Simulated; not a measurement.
# ThBr2 (MoSi2 type): from the first guess to the electronic structure, part 2 of 2

Aim: bring ThBr2 (MoSi2 type) to zero pressure, then compute its bands, density of states and charges. This structure was made by substitution into a known type, so it needn't be the compound's stable form.

DFT PBEsol, scalar-relativistic, plane waves, PAW. The steps go on from the part before.

**6. Next volume: 27.507 Å³/atom, shape and atoms relaxed**

The input, input.yaml:

```yaml
crystal:
  lattice:
    - [-1.8020800705, 1.8020800705, 6.352578291]
    - [1.8020800705, -1.8020800705, 6.352578291]
    - [1.8020800705, 1.8020800705, -6.352578291]
  atoms:
    - { symbol: Th, position: [0.0, 0.0, 0.0] }
    - { symbol: Br, position: [0.364889152, 0.364889152, 0.0] }
    - { symbol: Br, position: [0.635110848, 0.635110848, 0.0] }
basis:
  ecutwfc: 420
  ecutrho_ratio: 4
kpoints:
  mp_grid: { grid: [12, 12, 12] }
hamiltonian:
  xc: pbesol
scf:
  occupations: { method: gaussian, width: 0.05 }
output:
  forces: true
  stress: true
  eigenvalues: true
relax:
  f_tol: 0.01
  max_steps: 40
  cell: { stress_tol: 0.1, fix: [volume] }
```

The run is started by

```sh
dft run input.yaml --threads 4 --pin off --max-ram 4096MiB --backend cpu --events-out ev --progress --plain --runs-dir out
```

What it wrote (excerpt; [...] marks lines left out):

```text
Warning: RAYON_NUM_THREADS=4 ignored (pool sized by the plan → 4); use --threads N
[...]
Pseudopotentials: kind: paw
Pseudopotential: Th, paw, valence charge 12, recommended cutoff 420 eV (normal), Th.paw
Pseudopotential: Br, paw, valence charge 7, recommended cutoff 420 eV (normal), Br.paw
Functional definition: PBEsol
[...]
Crystal: 3 atoms, lattice volume = 82.520 Å³
[...]
  cell:  # Å, volume = 82.5198 Å³
    - [-1.8039153418002443, 1.8039153418002443, 6.339658866600283]
    - [1.8039153418002443, -1.8039153418002443, 6.339658866600283]
    - [1.8039153418002443, 1.8039153418002443, -6.339658866600283]
  atoms:
    - { symbol: Th, position: [4.704655566125352e-36, 1.2257295699868622e-36, 4.035554155520649e-36] }
    - { symbol: Br, position: [0.3644277699993158, 0.3644277699993158, -1.6315767675949228e-35] }
    - { symbol: Br, position: [0.6355722300006841, 0.6355722300006841, -2.3244954680263636e-36] }
```

It took 20 s on 4 threads of Intel Xeon Platinum 8259CL at 2.50GHz (Skylake/Cascade Lake), shared host; peak memory 0.69 GiB.

Step by step:

```csv
step,energy from step 1 (meV/atom),largest force component (eV/Å),pressure (GPa),volume (Å³/atom)
1,0.0,0.026,-0.05,27.507
2,-0.1,0.014,-0.30,27.507
3,-0.1,0.000,-0.25,27.507
4,-0.1,0.000,-0.25,27.507
```

Step 1 is the start. Step 4 repeats the geometry before it on a plane-wave basis chosen anew for the final cell, which leaves the energy as it was.

This gives: volume 27.507 Å³/atom, pressure -0.25 GPa, metallic.

**7. Next volume: 27.098 Å³/atom, shape and atoms relaxed**

The input, input.yaml:

```yaml
crystal:
  lattice:
    - [-1.7949280246, 1.7949280246, 6.3080739449]
    - [1.7949280246, -1.7949280246, 6.3080739449]
    - [1.7949280246, 1.7949280246, -6.3080739449]
  atoms:
    - { symbol: Th, position: [0.0, 0.0, 0.0] }
    - { symbol: Br, position: [0.36442777, 0.36442777, 0.0] }
    - { symbol: Br, position: [0.63557223, 0.63557223, 0.0] }
basis:
  ecutwfc: 420
  ecutrho_ratio: 4
kpoints:
  mp_grid: { grid: [12, 12, 12] }
hamiltonian:
  xc: pbesol
scf:
  occupations: { method: gaussian, width: 0.05 }
output:
  forces: true
  stress: true
  eigenvalues: true
relax:
  f_tol: 0.01
  max_steps: 40
  cell: { stress_tol: 0.1, fix: [volume] }
```

The run is started by

```sh
dft run input.yaml --threads 4 --pin off --max-ram 4096MiB --backend cpu --events-out ev --progress --plain --runs-dir out
```

What it wrote (excerpt; [...] marks lines left out):

```text
Warning: RAYON_NUM_THREADS=4 ignored (pool sized by the plan → 4); use --threads N
[...]
Pseudopotentials: kind: paw
Pseudopotential: Th, paw, valence charge 12, recommended cutoff 420 eV (normal), Th.paw
Pseudopotential: Br, paw, valence charge 7, recommended cutoff 420 eV (normal), Br.paw
Functional definition: PBEsol
[...]
Crystal: 3 atoms, lattice volume = 81.293 Å³
[...]
  cell:  # Å, volume = 81.2926 Å³
    - [-1.8020587800370855, 1.8020587800370855, 6.258250556894514]
    - [1.8020587800370855, -1.8020587800370855, 6.258250556894514]
    - [1.8020587800370855, 1.8020587800370855, -6.258250556894514]
  atoms:
    - { symbol: Th, position: [-4.1250074693067986e-19, -4.1250074693067986e-19, 2.6545189389389657e-36] }
    - { symbol: Br, position: [0.36277404547654357, 0.36277404547654357, 2.653371172291663e-36] }
    - { symbol: Br, position: [0.6372259545234564, 0.6372259545234564, 6.242544597817912e-36] }
```

Run time: 20 s. Hardware: 4 threads of Intel Xeon Platinum 8259CL at 2.50GHz (Skylake/Cascade Lake), shared host; peak memory 0.69 GiB.

How the relaxation went:

```csv
step,energy from step 1 (meV/atom),largest force component (eV/Å),pressure (GPa),volume (Å³/atom)
1,0.0,0.095,0.77,27.098
2,-0.8,0.053,-0.15,27.098
3,-0.9,0.001,0.02,27.098
4,-1.0,0.001,0.02,27.098
```

Step 1 is the start. Step 4 repeats the geometry before it on a plane-wave basis chosen anew for the final cell, which leaves the energy as it was. The run keeps the 16 symmetry operations that it found, so it can't reach a distortion that breaks them.

Read off: volume 27.098 Å³/atom, pressure 0.02 GPa, metallic.

**8. The way to zero pressure**

```
step   level      mesh       relaxed  volume (Å³/atom)  pressure (GPa)
   2  PBEsol     6×6×6       nothing            27.751           -6.99
   3  PBEsol     6×6×6  shape, atoms            27.751           -0.72
   4  PBEsol     6×6×6  shape, atoms            27.617           -0.30
   5  PBEsol  12×12×12  shape, atoms            27.617           -0.32
   6  PBEsol  12×12×12  shape, atoms            27.507           -0.25
   7  PBEsol  12×12×12  shape, atoms            27.098            0.02
```

The cell before and after:

| cell as typed | before | after | change |
| --- | --- | --- | --- |
| a (Å) | 5.770 | 6.757 | +17.1 % |
| b (Å) | 5.770 | 6.757 | +17.1 % |
| c (Å) | 5.770 | 6.757 | +17.1 % |
| α (°) | 138.56 | 149.07 | +10.50° |
| β (°) | 138.56 | 149.07 | +10.50° |
| γ (°) | 60.04 | 44.31 | -15.73° |
| volume (Å³/atom) | 27.751 | 27.098 | -2.4 % |
| shortest distance (Å) | 3.291 | 3.073 | -6.6 % |
| space group | I4/mmm | I4/mmm | same |

**9. Bands and density of states at the final cell**

The input, input.yaml:

```yaml
crystal:
  lattice:
    - [-1.80205878, 1.80205878, 6.2582505569]
    - [1.80205878, -1.80205878, 6.2582505569]
    - [1.80205878, 1.80205878, -6.2582505569]
  atoms:
    - { symbol: Th, position: [0.0, 0.0, 0.0] }
    - { symbol: Br, position: [0.3627740455, 0.3627740455, 0.0] }
    - { symbol: Br, position: [0.6372259545, 0.6372259545, 0.0] }
basis:
  ecutwfc: 420
  ecutrho_ratio: 4
kpoints:
  mp_grid: { grid: [12, 12, 12] }
  band_path:
    path:
      - [[0.0, 0.0, 0.0], [0.0, 0.0, 0.5], [0.25, 0.25, 0.25], [0.0, 0.5, 0.0], [0.0, 0.0, 0.0], [0.5, 0.5, -0.5], [0.2707287, 0.7292713, -0.2707287]]
      - [[-0.2707287, 0.2707287, 0.2707287], [0.0, 0.0, 0.0]]
      - [[0.0, 0.0, 0.5], [-0.0414574, 0.0414574, 0.5]]
      - [[0.5, 0.5, -0.0414574], [0.5, 0.5, -0.5]]
    npoints: 14
hamiltonian:
  xc: pbesol
scf:
  occupations: { method: gaussian, width: 0.05 }
  n_extra_bands: 13
output:
  forces: true
  stress: true
  eigenvalues: true
  populations: true
  hubbard: { sites: [{ species: Th, l: f }] }
  dos: { projected: true, de: 0.02, nscf_kmesh: { grid: [18, 18, 18] } }
  bader: false
  write_density: true
  write_potential: true
  elf: true
  volumetric_format: npy
```

The run is started by

```sh
dft run input.yaml --threads 4 --pin off --max-ram 4096MiB --backend cpu --events-out ev --progress --plain --runs-dir out
```

What it wrote:

```text
Warning: RAYON_NUM_THREADS=4 ignored (pool sized by the plan → 4); use --threads N
basis.fft_grid_basis auto: the FFT boxes are laid along the combinations [[1, -1, 0], [0, 1, 0], [1, 0, 1]] of the cell's own vectors, 5.097, 6.757 and 3.604 Å long. The dense box has 36×48×25 points. Along the cell's own vectors, as sized, it would have 48×48×48, 2.56 times as many. Of the 16 symmetry operations that the crystal satisfies within crystal.symmetry.tolerance (time reversal apart; of a slab, those that keep its plane) the dense box along the cell's own vectors carries 16, and the one as laid loses 14 of those. basis.fft_grid_basis: typed keeps the cell's own vectors: state it where this run's energies or levels are differenced outside the engine with another run's, or held beside a run that keeps those vectors. Those combinations have planes normal to reciprocal vector 3, as the cell's own vectors have. Each planar average written beside output.write_density, output.write_potential has a row for each plane of the box: 25. The volumetric files lie along those combinations, not along the cell's own vectors: a cube or XSF file states them, and fields.json those of NumPy files.
Th: projections on atomic orbitals take those of the free atom [Xe 4f14 5d10] 5f0 6s2 6p6 6d2 7s2, of charge +0.00 (hamiltonian.pseudopotentials.projection_atoms); the dataset's partial waves leave at most 9.8e-5 of an orbital's norm unspanned inside its sphere
scf.n_extra_bands = 13 over 13 filled bands (N_el = 26.0): the run solves 26 bands
Engine: dft, x86_64-unknown-linux-gnu
Pseudopotentials: kind: paw
Pseudopotential: Th, paw, valence charge 12, recommended cutoff 420 eV (normal), Th.paw
Pseudopotential: Br, paw, valence charge 7, recommended cutoff 420 eV (normal), Br.paw
Functional definition: PBEsol
  exchange = pbesol_x
  correlation = pbesol_c
Crystal: 3 atoms, lattice volume = 81.293 Å³
Basis set: ecut = 420 eV, 1585 PW (Γ), FFT grids on a1−a2, a2, a1+a3, exchange–correlation on 72×96×50 points (8 copies of the dense FFT grid, shifted against one another)
Bands: 26, of which v1, the nominal top of the filled ones, is band 13 counted from 1 (12 counted from 0)
Symmetry: 16 space group operations
Space group: I4/mmm (ITA 139), of the structure as read, at distance tolerance 4.3e-5 Å
k-points: 163 of 1728
Non-local potential: Th, projectors of the file, l = 0: 3, l = 1: 2, l = 2: 2, l = 3: 3
Non-local potential: Br, projectors of the file, l = 0: 2, l = 1: 2, l = 2: 2
PAW form: soft (Blöchl's): semilocal exchange-correlation on the pseudo side does not see the compensation charge
PAW frozen core: Th, regenerated for the run's functional, and the local potential with it (the file was generated under x = pbe(κ = 0.804, μ = 0.2195149727645171), c = pbe(β = 0.06672455060314922))
PAW frozen core: Br, regenerated for the run's functional, and the local potential with it (the file was generated under x = pbe(κ = 0.804, μ = 0.2195149727645171), c = pbe(β = 0.06672455060314922))
PAW one-centre angular grid: Th, 590 points (default); XC on 64 Gauss nodes
PAW one-centre angular grid: Br, 110 points (default); XC on 64 Gauss nodes
Initial density: superposition of atomic densities (neutral atoms: chi_scale 0, normalization atom), corrected by the library's trained network
Initial wavefunctions: pseudopotential atomic-orbital guess
Functional: x = pbesol(κ = 0.804, μ = 0.12345679012345678), c = pbesol(β = 0.046)
SCF iter   1: F=—  HF=-18533.110131 eV  |F-HF|=—  |Δ(HF+E_count)|=         —  Δρ=1.07e-2  dr2=1.33e-1  ethr=1.77e-3  ⟨swp⟩=6.0  Hψ=21119  notcnv=0  defer=78
preconditioner: auto → Kerker (q_TF=auto, 2.256 Å⁻¹)  [metal: Δε(μ)=0.017 eV  Ē_g=12.820 eV  σ=0.050 eV  W_gap=0.18  n_scr=12 (ndim 8)  ℏωp=20.2 eV  f_vac=0.000  D(μ)=1.75/eV (n_scr^D=10)]
SCF iter   2: F=—  HF=-18533.084055 eV  |F-HF|=—  |Δ(HF+E_count)|=   2.61e-2  Δρ=6.49e-3  dr2=5.10e-2  ethr=5.13e-4  ⟨swp⟩=2.0  Hψ=6845  notcnv=0  defer=665
SCF iter   3: F=—  HF=-18533.071356 eV  |F-HF|=—  |Δ(HF+E_count)|=   1.27e-2  Δρ=1.02e-3  dr2=7.34e-4  ethr=1.96e-4  ⟨swp⟩=2.1  Hψ=5948  notcnv=0  defer=793
SCF iter   4: F=—  HF=-18533.071495 eV  |F-HF|=—  |Δ(HF+E_count)|=   1.39e-4  Δρ=3.24e-4  dr2=1.29e-4  ethr=2.82e-6  ⟨swp⟩=2.2  Hψ=5963  notcnv=0  defer=793
SCF iter   5: F=—  HF=-18533.071495 eV  |F-HF|=—  |Δ(HF+E_count)|=   1.04e-7  Δρ=1.06e-4  dr2=1.22e-5  ethr=4.98e-7  ⟨swp⟩=2.1  Hψ=4745  notcnv=0  defer=793
SCF iter   6: F=—  HF=-18533.071504 eV  |F-HF|=—  |Δ(HF+E_count)|=   9.28e-6  Δρ=2.78e-5  dr2=9.17e-7  ethr=4.68e-8  ⟨swp⟩=2.2  Hψ=5187  notcnv=0  defer=793
SCF iter   7: F=-18533.071504 eV  HF=-18533.071504 eV  |F-HF|=1.05e-8  |Δ(HF+E_count)|=   4.04e-7  Δρ=8.53e-6  dr2=7.40e-8  ethr=3.85e-10  ⟨swp⟩=16.5  Hψ=32253  notcnv=0
SCF 1 converged in 7 iterations: F = -18533.071504 eV  dr2 = 7.40e-8
NSCF: frozen V_eff on 130 k-points
NSCF: frozen V_eff on 480 k-points
SCF converged after 7 iterations
Free energy (F): -18533.071504 eV
Harris-Foulkes:  -18533.071504 eV  (|F-HF|=1.05e-8)
Internal energy: -18533.068277 eV  (E = F + TS)
E sigma→0 (E₀):  -18533.069891 eV
Entropy (-TS):   -0.003227 eV (-1.076 meV/atom)
Fermi energy:    11.534485 eV
--- Per-component energies (eV) ---
  E_band       = -33.327608
  E_kinetic    = 495.731372
  E_local      = -857.484279  (includes V_loc(G=0)·N_el)
  E_nonlocal   = 301.849346
  E_hartree    = 242.891652
  E_xc         = -910.449835
  E_vxc        = -387.687904  (∫ρ·V_xc dr)
  E_paw        = -16280.369050  (= ΣΔE_a)
  E_vpaw       = -71.520793  (= ΣTr[D̂ρ^β])
  E_aug_tail   = -0.000001  (compensation charges beyond the density's cutoff)
  E_ewald      = -1525.559351
  E_core_change = 0.321869  (= ΣΔE_core)
  E_smearing   = -0.003227  (= −TS)
  E_closure    = 0.000000  (closes the sum)
  Σ components = -18533.071504   (vs F -18533.071504, Δ=0.00e0)
--- Forces (eV/Å), atoms counted from 1 ---
  atom   1  Th    -0.00000000    -0.00000000    -0.00000000
  atom   2  Br     0.00000000     0.00000000     0.00074743
  atom   3  Br     0.00000000     0.00000000    -0.00074743
  max |Σ_I F_I| component: 7.18e-19 eV/Å
--- Stress (GPa, compression-positive) ---
        0.024828       0.000000       0.000000
        0.000000       0.024828       0.000000
        0.000000       0.000000       0.023418
  P = ⅓ Tr σ = 0.0244 GPa (0.244 kbar)
--- Band table (eV; the first three rows and the last of 163) ---
  k-point 0: bands = ["-29.0463", "-8.0862", "-6.5361", "-6.4610", "-6.4610", "-4.8304", "3.7305", "6.4018", "6.4018", "7.1840", "7.1840", "7.4605", "9.0520", "11.5911", "11.9248", "12.2325", "12.6040", "12.6040", "12.8196", "12.8381", "13.6379", "13.6379", "15.3173", "15.5125", "15.6921", "15.6921"]
  k-point 1: bands = ["-29.0365", "-8.0035", "-7.0649", "-6.5450", "-5.9221", "-4.9212", "3.9373", "6.1600", "6.4638", "6.6388", "7.0021", "7.3901", "9.4604", "11.8168", "11.9514", "12.5251", "12.6171", "12.7517", "12.7923", "12.8546", "13.6445", "13.6937", "14.7441", "15.2660", "15.5760", "16.5723"]
  k-point 2: bands = ["-29.0098", "-7.7733", "-7.5083", "-6.7663", "-5.4729", "-5.1486", "4.4062", "5.6036", "5.7196", "6.4886", "6.6704", "7.2233", "10.3913", "11.7516", "12.2877", "12.4126", "12.6003", "12.6679", "12.9652", "13.4403", "13.9125", "13.9927", "14.0838", "15.2614", "15.3611", "17.1884"]
  k-point 162: bands = ["-29.0463", "-8.1768", "-6.4615", "-6.4615", "-6.2595", "-5.0548", "4.7992", "5.7460", "6.7208", "6.7208", "6.8448", "6.8448", "9.0232", "11.0725", "11.6593", "12.5563", "12.5563", "12.8162", "13.0256", "13.5908", "13.5908", "14.0324", "15.3319", "15.4742", "15.8633", "15.8633"]
--- Löwdin populations: 3 sites ---
  site symbol       q [e]
     0     Th     12.0696
     1     Br      6.9097
     2     Br      6.9097
  spilling = 0.004271 (of n_electrons = 26.000000)
--- Occupation matrices: 1 shell (Löwdin-built; ε = 2.00e-2, provisional) ---
  Th0 f_5F: site group D4h (4/mmm)
  Th0 f_5F -      Tr n = 0.3051  λ = 0.016 0.017 0.017 0.024 0.060 0.086 0.086  [4× z3 0.25 Eu(0.50) | xyz 1.00 B1u(1.00) | 2× x(x2-3y2) 0.34 Eu(1.00)]
  Tr n, λ and their labels are of the run-group-symmetrised matrices; stabiliser: 32 of 32 elements of G0×{1,Θ} (closed), max defect 2.3e-16 at τ = 4.2e-3
```

It took 18 s on 4 threads of Intel Xeon Platinum 8259CL at 2.50GHz (Skylake/Cascade Lake), shared host; peak memory 0.96 GiB.

Result: volume 27.098 Å³/atom, pressure 0.02 GPa, a metal on this mesh.

Levels next to the Fermi level at the named points, in eV from the Fermi level:

```
point             filled           empty
    Γ  -4.35 -4.07 -2.48  0.06 0.39 0.70
    X  -5.66 -4.63 -0.12  0.94 0.94 1.46
    P  -5.93 -5.93 -4.65  0.05 0.94 0.94
    N  -5.03 -4.52 -1.34  0.53 0.78 0.88
    M  -4.69 -2.51 -0.46  0.12 1.02 1.02
    S  -4.86 -4.51 -1.44  0.60 0.63 0.77
   S0  -4.86 -4.51 -1.44  0.60 0.63 0.77
    R  -5.70 -4.67 -0.02  0.92 0.93 1.39
    G  -5.70 -4.67 -0.02  0.92 0.93 1.39
```

Bands that cross the Fermi level on the path (counted from 0), with the number of crossings: 12: 6, 13: 3.

The density of states, summed over windows 1 eV wide (Fermi level at zero):

```
from  to  total  Th 5f  Br 4p  Th 6d
  -7  -6   3.57   0.06   2.83   0.44
  -6  -5   3.55   0.08   3.02   0.29
  -5  -4   3.33   0.12   2.98   0.16
  -4  -3   0.00   0.00   0.00   0.00
  -3  -2   0.11   0.00   0.00   0.10
  -2  -1   0.71   0.04   0.05   0.59
  -1   0   1.07   0.20   0.05   0.75
   0   1   5.50   3.99   0.17   0.91
   1   2   8.90   7.32   0.31   0.83
   2   3   4.65   1.38   0.54   2.11
   3   4   3.31   0.39   0.48   1.82
```

Below -7 eV the file holds 1.5 more states, down to its end at -10 eV.

The projection uses the shells of the potentials' files: it has no valence p orbitals on Th, so such weight is missing from the shares.

How the shells are filled (orbitals counted by the eigenvalues of the occupation matrices):

| shell | channel | electrons | over 0.8 | 0.2 to 0.8 | under 0.2 |
| --- | --- | --- | --- | --- | --- |
| Th 5f (atom 1) | each spin | 0.31 | 0 | 0 | 7 |

Axes a, b and c in the maps are those of this run's conventional cell (a, b, c = 3.604, 3.604, 12.517 Å).

Density in a lattice plane of the grid's cell (edges 3.60 and 12.52 Å, at 0.000 of the third edge), which holds Th and Br.

Values in e/Å³, 12 rows by 6 columns:
```
0.84 0.43 0.13 0.11 0.13 0.43
0.04 0.04 0.05 0.06 0.05 0.04
0.14 0.09 0.03 0.02 0.03 0.09
0.76 1.11 0.24 0.06 0.24 1.11
1.06 0.81 0.23 0.11 0.23 0.81
0.12 0.12 0.16 0.22 0.16 0.12
1.06 0.81 0.23 0.11 0.23 0.81
0.76 1.11 0.24 0.06 0.24 1.11
0.14 0.09 0.03 0.02 0.03 0.09
0.04 0.04 0.05 0.06 0.05 0.04
0.84 0.43 0.13 0.11 0.13 0.43
0.61 1.57 0.55 0.22 0.55 1.57
```
Columns run along the first of these edges and rows up along the second, over one cell in 6 and 12 even steps from the bottom left corner. Atoms in the plane (fractional): Th at (0.00, 0.00), Br at (0.00, 0.36), Br at (0.00, 0.64).

ELF in the same plane.

Ten even steps from '0' (0.01) to '9' (0.88):
```
783338
620102
100000
000000
740004
995059
087078
396169
862326
013631
862326
396169
087078
995059
740004
000000
100000
620102
783338
077677
```
Columns run along the first of these edges and rows up along the second, over one cell in 6 and 20 even steps from the bottom left corner. Atoms in the plane (fractional): Th at (0.00, 0.00), Br at (0.00, 0.36), Br at (0.00, 0.64).

Both are smooth fields of the valence electrons: close to the nuclei they are not physical.

Maxima of ELF outside the ion cores: 0.91 beside Br, off the lines to its neighbours, 0.8 Å from Br; 0.88 in the shell around Br, 0.9 Å from Br; 0.54 between the atoms, 1.8 Å from Th.

**10. Results**

What follows sums up all 2 parts. Changes of volume or cell count from the first structure of part 1.

```
                     quantity                                                                       value
                  space group                                                            I4/mmm (No. 139)
            conventional cell  a = 3.604 Å, b = 3.604 Å, c = 12.517 Å, α = 90.00°, β = 90.00°, γ = 90.00°
                       volume                                                              27.098 Å³/atom
                     pressure                                                                    0.02 GPa
                          gap                                                                none (metal)
    states at the Fermi level                                                     about 2 per eV per cell
highest ELF outside the cores                                                   0.91, about 0.8 Å from Br
```

From the first run shown, the volume went from 27.75 to 27.10 Å³/atom (-2.4 %) in 6 runs, where the pressure is zero within 0.02 GPa. Relaxing shape and atoms at fixed volume gained 339 meV/atom in step 3. Bands cross the Fermi level, so it is a metal at this level; the largest share of the states at the Fermi level is Th 6d (52 % of the projected weight, then Th 5f with 40 %). Spin–orbit coupling is left out, though the cell holds Th; in elements this heavy it can shift levels and gaps by tenths of an eV. No dispersion term is included, so distances between weakly bound layers or units are the least certain numbers.
